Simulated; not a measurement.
# ScRu2: the cost of one run

Program: an electronic-structure code. Level of theory: DFT PBE, scalar-relativistic, plane waves, PAW. These are calculated values, not measurements.

## (1) The structure to begin with

The structure is orthorhombic, space group Cmmm (No. 65). Conventional cell: a = 3.255 Å, b = 4.343 Å, c = 7.380 Å, α = 90.00°, β = 90.00°, γ = 90.00°. Around Sc (site symmetry mmm) lie 2 Ru at 2.17 Å. Around Ru (site symmetry mm2) lie 1 Sc at 2.17 Å.

Structure file:

```cif
data_structure
_symmetry_space_group_name_H-M 'Cmmm'
_symmetry_Int_Tables_number 65
_cell_length_a 3.2553
_cell_length_b 4.3428
_cell_length_c 7.3803
_cell_angle_alpha 90.000
_cell_angle_beta 90.000
_cell_angle_gamma 90.000
_cell_volume 104.33
loop_
_atom_site_label
_atom_site_type_symbol
_atom_site_symmetry_multiplicity
_atom_site_Wyckoff_symbol
_atom_site_fract_x
_atom_site_fract_y
_atom_site_fract_z
_atom_site_occupancy
Sc1 Sc 2 d 0.00000 0.00000 0.50000 1
Ru1 Ru 4 k 0.00000 0.00000 0.79432 1
```

Recipe of the guess: random cell by space group and Wyckoff sites (Cmmm, No. 65). Lengths come from tabulated atomic sizes and are only a guess.

## (2) Probe: one point on a coarse mesh

Input file input.yaml:

```yaml
crystal:
  lattice:
    - [1.62762885, -2.17137714, 0.0]
    - [1.62762885, 2.17137714, 0.0]
    - [0.0, 0.0, 7.3803146]
  atoms:
    - { symbol: Sc, position: [0.0, 0.0, 0.5] }
    - { symbol: Ru, position: [0.0, 0.0, 0.79431669] }
    - { symbol: Ru, position: [0.0, 0.0, 0.20568331] }
basis:
  ecutwfc: 420
kpoints:
  mp_grid: { grid: [6, 6, 4] }
hamiltonian:
  xc: pbe
scf:
  occupations: { method: gaussian, width: 0.1 }
  lower_state_search: "off"
output:
  forces: true
  stress: true
  eigenvalues: true
```

On the command line:

```bash
$ dft run input.yaml --threads 1 --pin off --max-ram 2560MiB --backend cpu --events-out ev --progress --plain --runs-dir out
```

**Question.** How long does this run take on 1 thread of Intel Xeon Platinum 8488C (Sapphire Rapids), shared host, and how much memory does it need?

About 1.8 s, with a peak of 0.41 GiB.
